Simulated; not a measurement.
# In2Au: the cost of one run

Program: an electronic-structure code. Level of theory: DFT PBE, scalar-relativistic, plane waves, PAW. These are calculated values, not measurements.

## Step 1: The system as given

It takes space group P6/mmm (No. 191, hexagonal). Conventional cell: a = 4.772 Å, b = 4.772 Å, c = 3.356 Å, α = 90.00°, β = 90.00°, γ = 120.00°. Around In (site symmetry -6m2) lie 3 In at 2.75 Å. Around Au (site symmetry 6/mmm) lie 12 In at 3.23 Å and 2 Au at 3.36 Å.

Structure file:

```cif
data_structure
_symmetry_space_group_name_H-M 'P 1'
_symmetry_Int_Tables_number 1
_cell_length_a 4.7718
_cell_length_b 4.7718
_cell_length_c 3.3563
_cell_angle_alpha 90.000
_cell_angle_beta 90.000
_cell_angle_gamma 120.000
_cell_volume 66.18
loop_
_atom_site_label
_atom_site_type_symbol
_atom_site_fract_x
_atom_site_fract_y
_atom_site_fract_z
_atom_site_occupancy
In1 In 0.33333 0.66667 0.50000 1
In2 In 0.66667 0.33333 0.50000 1
Au1 Au 0.00000 0.00000 0.00000 1
```

This is candidate A: TbCd2 type (P6/mmm, No. 191).

(A quick probe on a coarse mesh, which set the mesh and smearing, is not shown.)

## Step 3: Coarse relaxation (candidate A)

Contents of input.yaml:

```yaml
crystal:
  lattice:
    - [4.7717696388, 0.0, 0.0]
    - [-2.3858848195, 4.1324737283, 0.0]
    - [0.0, 0.0, 3.3562919363]
  atoms:
    - { symbol: In, position: [0.3333333333, 0.6666666667, 0.5] }
    - { symbol: In, position: [0.6666666667, 0.3333333333, 0.5] }
    - { symbol: Au, position: [0.0, 0.0, 0.0] }
basis:
  ecutwfc: 420
kpoints:
  mp_grid: { grid: [6, 6, 6] }
hamiltonian:
  xc: pbe
scf:
  occupations: { method: gaussian, width: 0.1 }
  lower_state_search: "off"
output:
  forces: true
  stress: true
  eigenvalues: true
relax:
  adjacent_minimum: "off"
  f_tol: 0.04
  max_steps: 70
  cell: { stress_tol: 0.4 }
```

Launch:

```
dft run input.yaml --threads 1 --pin off --max-ram 2560MiB --backend cpu --events-out ev --progress --plain --runs-dir out
```

**Question.** How long does this run take on 1 thread of INTEL XEON PLATINUM 8581C at 2.10GHz (Emerald Rapids), shared host, and how much memory does it need?

About 25 s, with a peak of 0.42 GiB.
